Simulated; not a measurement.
# YScO3: the cell at several levels of theory, part 2 of 2

The system is YScO3 built on the A-type host prototype, a generated structure that needn't be the ground state.

Plane waves. The steps go on from the part before.

### 3 Relaxation with r2SCAN

Start: the result of step 2.

input.yaml reads:

```yaml
crystal:
  lattice:
    - [3.5397200011, -2.8e-09, 0.0]
    - [-1.7698599981, 3.0654874447, 0.0]
    - [0.0, 0.0, 5.7977252652]
  atoms:
    - { symbol: "Y", position: [0.0, 0.0, 0.7738519118] }
    - { symbol: Sc, position: [0.6666666667, 0.3333333333, 0.2717165216] }
    - { symbol: O, position: [0.0, 0.0, 0.3295476687] }
    - { symbol: O, position: [0.6666666667, 0.3333333333, 0.6298374938] }
    - { symbol: O, position: [0.3333333333, 0.6666666667, -0.0049535958] }
kpoints:
  mp_grid: { grid: [12, 12, 4] }
hamiltonian:
  xc: r2scan
scf:
  occupations: { method: fermi_dirac, width: 0.02 }
relax:
  f_tol: 0.005
  cell: {}
output:
  write_density: true
  write_potential: true
  elf: true
  volumetric_format: npy
```

Run with:

```
> dft run input.yaml --threads 4 --pin off --max-ram 6451MiB --backend cpu --events-out ev --progress --plain --runs-dir out
```

The program printed, cut to the lines that bear on the results:

```text
Warning: RAYON_NUM_THREADS=4 ignored (pool sized by the plan → 4); use --threads N
[...]
Pseudopotentials: kind: paw
Pseudopotential: Y, paw, valence charge 11, recommended cutoff 500 eV (meta_gga), Y.paw
Pseudopotential: Sc, paw, valence charge 11, recommended cutoff 500 eV (meta_gga), Sc.paw
Pseudopotential: O, paw, valence charge 6, recommended cutoff 500 eV (meta_gga), O.paw
Functional definition: r2SCAN
[...]
Crystal: 5 atoms, lattice volume = 62.911 Å³
Basis set: ecut = 500 eV, 1617 PW (Γ), exchange–correlation on 108×108×180 points (64 copies of the dense FFT grid, shifted against one another)
Bands: 25, of which v1, the nominal top of the filled ones, is band 20 counted from 1 (19 counted from 0)
Symmetry: 6 space group operations
Space group: P3m1 (ITA 156), of the structure as read, at distance tolerance 4.0e-5 Å
k-points: 69 of 576 (time reversal used)
[...]
  P = ⅓ Tr σ = 0.0129 GPa (0.129 kbar)
--- Band table (eV; the first three rows and the last of 69) ---
[... band rows left out ...]
[...]
--- Relaxed structure (6 steps of the walk, 6 accepted, 1 SCFs on fresh bases) ---
  F+E_penalty+E_count = -7717.04303444 eV   max|allowed force component| = 1.485e-3 eV/Å   (the final SCF, on the basis selected at the relaxed cell)
  cell:  # Å, volume = 61.6021 Å³
    - [3.524096703566809, -2.8020856134693864e-9, -6.195817600610726e-18]
    - [-1.762048349356727, 3.051957272082898, 2.3365231002314346e-18]
    - [-1.0148160937630506e-17, -1.440001033062088e-18, 5.727555236739763]
  atoms:
    - { symbol: Y, position: [-3.370273691071145e-17, -1.4875455141707336e-17, 0.7717807692904219] }
    - { symbol: Sc, position: [0.6666666666666666, 0.3333333333333333, 0.2689776774848112] }
    - { symbol: O, position: [-3.298446682675426e-17, -1.474400259239312e-17, 0.3312327541526962] }
    - { symbol: O, position: [0.6666666666666666, 0.3333333333333333, 0.630161037425231] }
    - { symbol: O, position: [0.33333333333333337, 0.6666666666666669, -0.0021522382531604053] }
```

Wall time 38 s (4 threads of Arm Neoverse V2, shared host); peak memory 0.55 GiB.

Step by step:

| step | energy change (meV/atom) | largest force (eV/Å) | pressure (GPa) | volume (Å³/atom) |
| --- | --- | --- | --- | --- |
| 1 | 0.0 | 0.0508 | -2.94 | 12.582 |
| 2 | -1.9 | 0.2308 | 0.82 | 12.249 |
| 3 | -2.5 | 0.0514 | 0.05 | 12.335 |
| 4 | -2.5 | 0.0341 | 0.03 | 12.334 |
| 5 | -2.6 | 0.0306 | 0.06 | 12.322 |
| 6 | -2.6 | 0.0015 | 0.01 | 12.320 |
| 7 | -2.5 | 0.0015 | 0.01 | 12.320 |

Step 7 solves the same cell on a plane-wave basis chosen anew, so the energy can jump there without a move.

The table lists every geometry solved, with passes on a fresh basis, whose energies don't compare exactly with the rows above.

```
                       before   after   change
                a (Å)   3.540   3.524  -0.44 %
                c (Å)   5.798   5.728  -1.21 %
     volume (Å³/atom)  12.582  12.320  -2.08 %
shortest distance (Å)   2.071   2.066  -0.26 %
          space group    P3m1    P3m1     same
```

Density in a lattice plane of the grid's cell (edges 3.52 and 5.73 Å, at 0.333 of the third edge), which holds Sc and O.

Ten even steps from '0' (0.05 e/Å³) to '9' (7.13 e/Å³):
```
00000000000000
00000000000000
00000000000000
00000000000000
00000000111100
00000001355310
00000002699520
00000002698510
00000001344210
00000000111000
00000000000000
00000000122100
00000002466310
00000014899620
00000014899730
00000002577410
00000000232100
00000000000000
00000000000000
00000000000000
```
Columns run along the first of these edges and rows up along the second, over one cell in 14 and 20 even steps from the bottom left corner. Atoms in the plane (fractional): Sc at (0.67, 0.27), O at (0.67, 0.63).

ELF in the same plane.

Ten even steps from ' ' (0.02) to '@' (0.83):
```
::--------::..            ..
  ......                    
  ........      ::--::..    
  ::==--::    --**####++::  
  --====::  --##@@@@@@%%++..
  ..--::....**@@@@%%%%@@%%==
..        --%%@@%%==++@@@@**
::        ==%%@@%%++**@@@@##
..        --##@@@@@@@@@@%%**
          ..--**##%%%%##++::
  ::----..    ..........    
..==****--..  ::==**++==..  
..++####==..::##%%%%%%%%++..
..==****--..==@@**::--%%##::
  ::----..  ++@@**..::##%%::
    ....    --%%%%####%%**..
              ==%%@@@@##--  
..::::::::..    ::====..    
==++++++==--..            ::
==++****++==::          ..--
```
Columns run along the first of these edges and rows up along the second, over one cell in 14 and 20 even steps from the bottom left corner. Atoms in the plane (fractional): Sc at (0.67, 0.27), O at (0.67, 0.63).

Both are smooth fields of the valence electrons: close to the nuclei they are not physical.

The highest ELF values outside the cores: 0.84 in the shell around O, 0.7 Å from O.

### 4 Relaxing with PBEsol

It starts from the cell of step 2.

input.yaml, as its differences from that of step 3:

```diff
@@ -14,3 +14,3 @@
 hamiltonian:
-  xc: r2scan
+  xc: pbesol
 scf:
@@ -20,6 +20 @@
   cell: {}
-output:
-  write_density: true
-  write_potential: true
-  elf: true
-  volumetric_format: npy
```

Run with:

```
> dft run input.yaml --threads 4 --pin off --max-ram 6451MiB --backend cpu --events-out ev --progress --plain --runs-dir out
```

The program printed:

```text
Warning: RAYON_NUM_THREADS=4 ignored (pool sized by the plan → 4); use --threads N
[... 5 set-up lines as earlier in the session ...]
Functional definition: PBEsol
  exchange = pbesol_x
  correlation = pbesol_c
Crystal: 5 atoms, lattice volume = 62.911 Å³
Basis set: ecut = 420 eV, 1237 PW (Γ), exchange–correlation on 48×48×80 points (8 copies of the dense FFT grid, shifted against one another)
Bands: 25, of which v1, the nominal top of the filled ones, is band 20 counted from 1 (19 counted from 0)
[... 2 set-up lines as earlier in the session ...]
k-points: 69 of 576 (time reversal used)
[... 4 set-up lines as earlier in the session ...]
PAW frozen core: Y, regenerated for the run's functional, and the local potential with it (the file was generated under x = pbe(κ = 0.804, μ = 0.2195149727645171), c = pbe(β = 0.06672455060314922))
PAW frozen core: Sc, regenerated for the run's functional, and the local potential with it (the file was generated under x = pbe(κ = 0.804, μ = 0.2195149727645171), c = pbe(β = 0.06672455060314922))
PAW frozen core: O, regenerated for the run's functional, and the local potential with it (the file was generated under x = pbe(κ = 0.804, μ = 0.2195149727645171), c = pbe(β = 0.06672455060314922))
[... 5 set-up lines as earlier in the session ...]
Functional: x = pbesol(κ = 0.804, μ = 0.12345679012345678), c = pbesol(β = 0.046)
SCF iter   1: F=—  HF=-7599.022336 eV  |F-HF|=—  |Δ(HF+E_count)|=         —  Δρ=1.68e-2  dr2=1.57e-1  ethr=1.77e-3  ⟨swp⟩=5.2  Hψ=7496  notcnv=0
preconditioner: auto → Resta (q_TF=auto, 2.530 Å⁻¹)  ε∞=3.9  [insulator: Δε(μ)=3.380 eV  Ē_g=16.479 eV  σ=0.020 eV  W_gap=1.00  n_scr=22 (ndim 8)  ℏωp=28.1 eV  f_vac=0.014  D(μ)=0.00/eV (n_scr^D=0)  ε∞_Penn≈3.9]
SCF iter   2: F=—  HF=-7598.989094 eV  |F-HF|=—  |Δ(HF+E_count)|=   3.32e-2  Δρ=5.93e-3  dr2=1.64e-2  ethr=3.92e-4  ⟨swp⟩=2.0  Hψ=3253  notcnv=0  defer=69
SCF iter   3: F=—  HF=-7598.985669 eV  |F-HF|=—  |Δ(HF+E_count)|=   3.42e-3  Δρ=1.51e-3  dr2=1.39e-3  ethr=4.09e-5  ⟨swp⟩=2.0  Hψ=2584  notcnv=0  defer=69
SCF iter   4: F=—  HF=-7598.985598 eV  |F-HF|=—  |Δ(HF+E_count)|=   7.17e-5  Δρ=6.79e-4  dr2=2.16e-4  ethr=3.47e-6  ⟨swp⟩=2.0  Hψ=3120  notcnv=0  defer=69
SCF iter   5: F=—  HF=-7598.985588 eV  |F-HF|=—  |Δ(HF+E_count)|=   9.20e-6  Δρ=2.32e-4  dr2=3.37e-5  ethr=5.40e-7  ⟨swp⟩=2.0  Hψ=2423  notcnv=0  defer=69
SCF iter   6: F=—  HF=-7598.985524 eV  |F-HF|=—  |Δ(HF+E_count)|=   6.46e-5  Δρ=5.93e-5  dr2=2.17e-6  ethr=8.42e-8  ⟨swp⟩=2.0  Hψ=2296  notcnv=0  defer=69
SCF iter   7: F=—  HF=-7598.985526 eV  |F-HF|=—  |Δ(HF+E_count)|=   1.72e-6  Δρ=6.07e-5  dr2=2.02e-6  ethr=5.43e-9  ⟨swp⟩=2.0  Hψ=2483  notcnv=0  defer=69
SCF iter   8: F=-7598.985525 eV  HF=-7598.985525 eV  |F-HF|=2.95e-8  |Δ(HF+E_count)|=   2.11e-7  Δρ=8.39e-6  dr2=4.44e-8  ethr=2.50e-10  ⟨swp⟩=3.0  Hψ=6480  notcnv=0
SCF 1 converged in 8 iterations: F = -7598.985525 eV  dr2 = 4.44e-8
relax step   1: F+E_penalty+E_count = -7598.98552538 eV  Δ(F+E_penalty+E_count) = +0.000e0 eV  max|allowed force component| = 1.245e-1 eV/Å  Δτ_max = 0.0000 Å  P = -5.672 GPa  Ω = 62.911 Å³  (8 SCF iters, dr2 threshold 1.00e-7 eV, accepted)
Crystal: 5 atoms, lattice volume = 59.782 Å³
Basis set: ecut = 420 eV, 1165 PW (Γ), exchange–correlation on 48×48×80 points (8 copies of the dense FFT grid, shifted against one another)
[... 2 set-up lines as earlier in the session ...]
iter 1 solved again at ethr=3.92e-5 eV; its pass at ethr=3.10e-3 eV (dr2=1.57e-2 eV) is discarded
SCF iter   1: F=—  HF=-7599.030601 eV  |F-HF|=—  |Δ(HF+E_count)|=         —  Δρ=5.05e-3  dr2=1.59e-2  ethr=3.92e-5  ⟨swp⟩=1.4  Hψ=10026  notcnv=0
preconditioner: auto → Resta (q_TF=auto, 2.552 Å⁻¹)  ε∞=4.0  [insulator: Δε(μ)=3.707 eV  Ē_g=16.728 eV  σ=0.020 eV  W_gap=1.00  n_scr=22 (ndim 8)  ℏωp=28.8 eV  f_vac=0.008  D(μ)=0.00/eV (n_scr^D=0)  ε∞_Penn≈4.0]
SCF iter   2: F=—  HF=-7599.027304 eV  |F-HF|=—  |Δ(HF+E_count)|=   3.30e-3  Δρ=2.28e-3  dr2=3.47e-3  ethr=3.92e-5  ⟨swp⟩=3.2  Hψ=3267  notcnv=0
SCF iter   3: F=—  HF=-7599.026834 eV  |F-HF|=—  |Δ(HF+E_count)|=   4.70e-4  Δρ=1.35e-3  dr2=1.04e-3  ethr=8.68e-6  ⟨swp⟩=2.0  Hψ=2983  notcnv=0
SCF iter   4: F=—  HF=-7599.026689 eV  |F-HF|=—  |Δ(HF+E_count)|=   1.45e-4  Δρ=3.51e-4  dr2=7.59e-5  ethr=2.61e-6  ⟨swp⟩=2.0  Hψ=2439  notcnv=0
SCF iter   5: F=—  HF=-7599.026690 eV  |F-HF|=—  |Δ(HF+E_count)|=   9.31e-7  Δρ=1.96e-4  dr2=1.95e-5  ethr=1.90e-7  ⟨swp⟩=2.0  Hψ=2355  notcnv=0
SCF iter   6: F=—  HF=-7599.026690 eV  |F-HF|=—  |Δ(HF+E_count)|=   4.33e-8  Δρ=7.19e-5  dr2=3.10e-6  ethr=4.88e-8  ⟨swp⟩=2.0  Hψ=2477  notcnv=0
SCF iter   7: F=-7599.026691 eV  HF=-7599.026691 eV  |F-HF|=1.76e-7  |Δ(HF+E_count)|=   9.01e-7  Δρ=1.91e-5  dr2=1.97e-7  ethr=1.25e-9  ⟨swp⟩=2.5  Hψ=5801  notcnv=0
SCF 2 converged in 7 iterations: F = -7599.026691 eV  dr2 = 1.97e-7
relax step   2: F+E_penalty+E_count = -7599.02669134 eV  Δ(F+E_penalty+E_count) = -4.117e-2 eV  max|allowed force component| = 3.817e-1 eV/Å  Δτ_max = 0.0334 Å  P = +1.729 GPa  Ω = 59.782 Å³  energy of the carried Pulay correction = +1.194e-2 eV  (7 SCF iters, dr2 threshold 5.00e-7 eV, accepted)
Crystal: 5 atoms, lattice volume = 60.641 Å³
iter 1 solved again at ethr=2.04e-5 eV; its pass at ethr=3.10e-3 eV (dr2=8.16e-3 eV) is discarded
SCF iter   1: F=—  HF=-7599.037080 eV  |F-HF|=—  |Δ(HF+E_count)|=         —  Δρ=3.17e-3  dr2=8.11e-3  ethr=2.04e-5  ⟨swp⟩=1.6  Hψ=9590  notcnv=0
preconditioner: auto → Resta (q_TF=auto, 2.546 Å⁻¹)  ε∞=3.9  [insulator: Δε(μ)=3.629 eV  Ē_g=16.698 eV  σ=0.020 eV  W_gap=1.00  n_scr=22 (ndim 8)  ℏωp=28.6 eV  f_vac=0.010  D(μ)=0.00/eV (n_scr^D=0)  ε∞_Penn≈3.9]
SCF iter   2: F=—  HF=-7599.035479 eV  |F-HF|=—  |Δ(HF+E_count)|=   1.60e-3  Δρ=1.49e-3  dr2=1.22e-3  ethr=2.03e-5  ⟨swp⟩=2.3  Hψ=2938  notcnv=0
SCF iter   3: F=—  HF=-7599.035231 eV  |F-HF|=—  |Δ(HF+E_count)|=   2.48e-4  Δρ=7.32e-4  dr2=3.72e-4  ethr=3.04e-6  ⟨swp⟩=2.0  Hψ=2519  notcnv=0
SCF iter   4: F=—  HF=-7599.035114 eV  |F-HF|=—  |Δ(HF+E_count)|=   1.17e-4  Δρ=1.76e-4  dr2=1.28e-5  ethr=9.31e-7  ⟨swp⟩=2.0  Hψ=2638  notcnv=0
SCF iter   5: F=—  HF=-7599.035115 eV  |F-HF|=—  |Δ(HF+E_count)|=   8.12e-7  Δρ=5.55e-5  dr2=1.80e-6  ethr=3.21e-8  ⟨swp⟩=2.8  Hψ=3109  notcnv=0
SCF iter   6: F=-7599.035115 eV  HF=-7599.035115 eV  |F-HF|=6.89e-8  |Δ(HF+E_count)|=   3.92e-8  Δρ=2.78e-5  dr2=3.63e-7  ethr=1.25e-9  ⟨swp⟩=4.3  Hψ=5553  notcnv=0
SCF 3 converged in 6 iterations: F = -7599.035115 eV  dr2 = 3.63e-7
relax step   3: F+E_penalty+E_count = -7599.03511475 eV  Δ(F+E_penalty+E_count) = -8.423e-3 eV  max|allowed force component| = 7.029e-2 eV/Å  Δτ_max = 0.0210 Å  P = -0.033 GPa  Ω = 60.641 Å³  energy of the carried Pulay correction = +8.602e-3 eV  (6 SCF iters, dr2 threshold 5.00e-7 eV, accepted)
[... from here on, the SCF cycles and remarks between the steps are left out ...]
relax step   4: F+E_penalty+E_count = -7599.03566907 eV  Δ(F+E_penalty+E_count) = -5.543e-4 eV  max|allowed force component| = 4.780e-2 eV/Å  Δτ_max = 0.0035 Å  P = +0.022 GPa  Ω = 60.602 Å³  energy of the carried Pulay correction = +8.750e-3 eV  (4 SCF iters, dr2 threshold 3.09e-7 eV, accepted)
relax step   5: F+E_penalty+E_count = -7599.03675279 eV  Δ(F+E_penalty+E_count) = -1.084e-3 eV  max|allowed force component| = 4.520e-2 eV/Å  Δτ_max = 0.0097 Å  P = +0.136 GPa  Ω = 60.502 Å³  energy of the carried Pulay correction = +9.139e-3 eV  (6 SCF iters, dr2 threshold 1.43e-7 eV, accepted)
relax step   6: F+E_penalty+E_count = -7599.03686141 eV  Δ(F+E_penalty+E_count) = -1.086e-4 eV  max|allowed force component| = 9.359e-3 eV/Å  Δτ_max = 0.0039 Å  P = +0.004 GPa  Ω = 60.514 Å³  energy of the carried Pulay correction = +9.091e-3 eV  (5 SCF iters, dr2 threshold 1.28e-7 eV, accepted)
relax step   7: F+E_penalty+E_count = -7599.03684238 eV  Δ(F+E_penalty+E_count) = +1.904e-5 eV  max|allowed force component| = 2.640e-3 eV/Å  Δτ_max = 0.0012 Å  P = -0.001 GPa  Ω = 60.520 Å³  energy of the carried Pulay correction = +9.067e-3 eV  (4 SCF iters, dr2 threshold 5.47e-9 eV, accepted)
relax step   8: F+E_penalty+E_count = -7599.02962999 eV  Δ(F+E_penalty+E_count) = +7.212e-3 eV  max|allowed force component| = 2.204e-3 eV/Å  Δτ_max = 0.0000 Å  P = -0.223 GPa  Ω = 60.520 Å³  stress off target by 2.76e-1 GPa  SCF on the basis re-selected at this cell (its energy is not comparable with the rows above)  (7 SCF iters)
relax step   9: F+E_penalty+E_count = -7599.03012927 eV  Δ(F+E_penalty+E_count) = -4.993e-4 eV  max|allowed force component| = 4.503e-3 eV/Å  Δτ_max = 0.0012 Å  P = +0.044 GPa  Ω = 60.411 Å³  energy of the carried Pulay correction = +4.231e-4 eV  (4 SCF iters, dr2 threshold 1.90e-7 eV, accepted)
relax step  10: F+E_penalty+E_count = -7599.03008672 eV  Δ(F+E_penalty+E_count) = +4.254e-5 eV  max|allowed force component| = 5.013e-3 eV/Å  Δτ_max = 0.0003 Å  P = -0.007 GPa  Ω = 60.423 Å³  energy of the carried Pulay correction = +3.783e-4 eV  (4 SCF iters, dr2 threshold 8.75e-9 eV, accepted)
relax step  11: F+E_penalty+E_count = -7599.03007479 eV  Δ(F+E_penalty+E_count) = +1.193e-5 eV  max|allowed force component| = 1.634e-3 eV/Å  Δτ_max = 0.0003 Å  P = -0.005 GPa  Ω = 60.426 Å³  energy of the carried Pulay correction = +3.655e-4 eV  (5 SCF iters, dr2 threshold 1.57e-9 eV, accepted)
iter 1 solved again at ethr=1.37e-8 eV; its pass at ethr=3.10e-3 eV (dr2=5.47e-6 eV) is discarded
SCF iter   1: F=—  HF=-7599.029736 eV  |F-HF|=—  |Δ(HF+E_count)|=         —  Δρ=1.64e-5  dr2=2.34e-8  ethr=1.37e-8  ⟨swp⟩=3.0  Hψ=12516  notcnv=0
SCF iter   2: F=—  HF=-7599.029706 eV  |F-HF|=—  |Δ(HF+E_count)|=   3.00e-5  Δρ=7.69e-6  dr2=5.50e-9  ethr=5.86e-11  ⟨swp⟩=2.1  Hψ=3111  notcnv=0
SCF iter   3: F=—  HF=-7599.029706 eV  |F-HF|=—  |Δ(HF+E_count)|=   8.26e-9  Δρ=2.94e-6  dr2=1.50e-9  ethr=1.37e-11  ⟨swp⟩=2.0  Hψ=2516  notcnv=0
SCF iter   4: F=—  HF=-7599.029706 eV  |F-HF|=—  |Δ(HF+E_count)|=   1.14e-9  Δρ=9.98e-7  dr2=3.84e-10  ethr=3.74e-12  ⟨swp⟩=2.0  Hψ=2552  notcnv=0
SCF iter   5: F=-7599.029706 eV  HF=-7599.029706 eV  |F-HF|=9.09e-13  |Δ(HF+E_count)|=  1.64e-11  Δρ=1.41e-7  dr2=5.16e-12  ethr=1.00e-12  ⟨swp⟩=2.8  Hψ=6147  notcnv=0
SCF 12 converged in 5 iterations: F = -7599.029706 eV  dr2 = 5.16e-12
relax step  12: F+E_penalty+E_count = -7599.02970556 eV  Δ(F+E_penalty+E_count) = +3.692e-4 eV  max|allowed force component| = 1.638e-3 eV/Å  Δτ_max = 0.0000 Å  P = -0.011 GPa  Ω = 60.426 Å³  stress off target by 1.60e-2 GPa  SCF on the basis re-selected at this cell (its energy is not comparable with the rows above)  (5 SCF iters)
basis re-selected at this cell: Δ(F+E_penalty+E_count) = +3.692e-4 eV, ΔP = -0.006 GPa vs the last step (what re-selecting the basis moved, of the pressure what is left beyond the Pulay correction that the steps carried, after the strain that the cell walked since its last selection, with what the two solves' SCF thresholds leave and, on support functions, any second-order correction that the steps lacked; it is no measure of the basis error at this ecutwfc). This SCF's stress stands 1.60e-2 GPa from its target on what of the cell is left free (relax.cell.stress_tol is 5.00e-2 GPa) and its largest allowed force component is 1.64e-3 eV/Å (relax.f_tol is 5.00e-3 eV/Å): within both
SCF converged after 5 iterations
Free energy (F): -7599.029706 eV
Harris-Foulkes:  -7599.029706 eV  (|F-HF|=9.09e-13)
Internal energy: -7599.029706 eV  (E = F + TS)
E sigma→0 (E₀):  -7599.029706 eV
Fermi energy:    11.751414 eV
--- Per-component energies (eV) ---
  E_band       = -185.506333
  E_kinetic    = 1098.175878
  E_local      = -2078.955980  (includes V_loc(G=0)·N_el)
  E_nonlocal   = 275.724761
  E_hartree    = 704.916584
  E_xc         = -499.260635
  E_vxc        = -614.734585  (∫ρ·V_xc dr)
  E_paw        = -4161.191652  (= ΣΔE_a)
  E_vpaw       = -275.556932  (= ΣTr[D̂ρ^β])
  E_aug_tail   = 0.007418  (compensation charges beyond the density's cutoff)
  E_ewald      = -2938.829740
  E_core_change = 0.383662  (= ΣΔE_core)
  E_smearing   = -0.000000  (= −TS)
  E_closure    = -0.000000  (closes the sum)
  Σ components = -7599.029706   (vs F -7599.029706, Δ=0.00e0)
--- Forces (eV/Å), atoms counted from 1 ---
  atom   1  Y      0.00000000     0.00000000     0.00102980
  atom   2  Sc     0.00000000    -0.00000000    -0.00163826
  atom   3  O      0.00000000     0.00000000     0.00046923
  atom   4  O      0.00000000    -0.00000000     0.00061435
  atom   5  O      0.00000000    -0.00000000    -0.00047472
  max |Σ_I F_I| component: 3.94e-7 eV/Å
--- Stress (GPa, compression-positive) ---
       -0.008663       0.000000       0.000000
        0.000000      -0.008663       0.000000
        0.000000       0.000000      -0.015970
  P = ⅓ Tr σ = -0.0111 GPa (-0.111 kbar)
--- Relaxed structure (10 steps of the walk, 10 accepted, 2 SCFs on fresh bases) ---
  F+E_penalty+E_count = -7599.02970556 eV   max|allowed force component| = 1.638e-3 eV/Å   (the final SCF, on the basis selected at the relaxed cell)
  cell:  # Å, volume = 60.4263 Å³
    - [3.509901746722409, -2.790798894680675e-9, -1.1827005097041961e-17]
    - [-1.7549508709443018, 3.0396640788443805, 4.4600656963658486e-18]
    - [-1.937151137617861e-17, -2.7488703404740728e-18, 5.66377239016978]
  atoms:
    - { symbol: Y, position: [-3.37756707702709e-17, -1.4888802964461693e-17, 0.7713993581627798] }
    - { symbol: Sc, position: [0.6666666666666667, 0.3333333333333333, 0.2678911078470027] }
    - { symbol: O, position: [-3.287079838814526e-17, -1.4723199824234652e-17, 0.33182718872134614] }
    - { symbol: O, position: [0.6666666666666667, 0.3333333333333333, 0.6305370796616284] }
    - { symbol: O, position: [0.3333333333333334, 0.6666666666666669, -0.0016547342927568803] }
```

Run time: 26 s. Hardware: 4 threads of Arm Neoverse V2, shared host; peak memory 0.48 GiB.

The steps:

| step | energy change (meV/atom) | largest force (eV/Å) | pressure (GPa) | volume (Å³/atom) |
| --- | --- | --- | --- | --- |
| 1 | 0.0 | 0.1245 | -5.67 | 12.582 |
| 2 | -8.2 | 0.3817 | 1.73 | 11.956 |
| 3 | -9.9 | 0.0703 | -0.03 | 12.128 |
| 4 | -10.0 | 0.0478 | 0.02 | 12.120 |
| 5 | -10.2 | 0.0452 | 0.14 | 12.100 |
| 6 | -10.3 | 0.0094 | 0.00 | 12.103 |
| 7 | -10.3 | 0.0026 | 0.00 | 12.104 |
| 8 | -8.8 | 0.0022 | -0.22 | 12.104 |
| 9 | -8.9 | 0.0045 | 0.04 | 12.082 |
| 10 | -8.9 | 0.0050 | -0.01 | 12.085 |
| 11 | -8.9 | 0.0016 | -0.01 | 12.085 |
| 12 | -8.8 | 0.0016 | -0.01 | 12.085 |

Steps 8, 12 solve the same cell on a plane-wave basis chosen anew, so the energy can jump there without a move.

The table lists every geometry solved, with passes on a fresh basis, whose energies don't compare exactly with the rows above.

|  | before | after | change |
| --- | --- | --- | --- |
| a (Å) | 3.540 | 3.510 | -0.84 % |
| c (Å) | 5.798 | 5.664 | -2.31 % |
| volume (Å³/atom) | 12.582 | 12.085 | -3.95 % |
| shortest distance (Å) | 2.071 | 2.054 | -0.82 % |
| space group | P3m1 | P3m1 | same |

### 5 Results

This closing draws on all 2 parts.

| level | a (Å) | c (Å) | volume (Å³/atom) | space group | SCF geometries |
| --- | --- | --- | --- | --- | --- |
| PBE | 3.540 | 5.798 | 12.582 | P3m1 | 14 |
| r2SCAN | 3.524 | 5.728 | 12.320 | P3m1 | 7 |
| PBEsol | 3.510 | 5.664 | 12.085 | P3m1 | 12 |

**Reading.** From the start to the first minimum the volume moved by -3.2 %. The volume runs from PBEsol (least) to PBE (most), a spread of 4.1 %, or 1.4 % in length if all axes shared it alike.
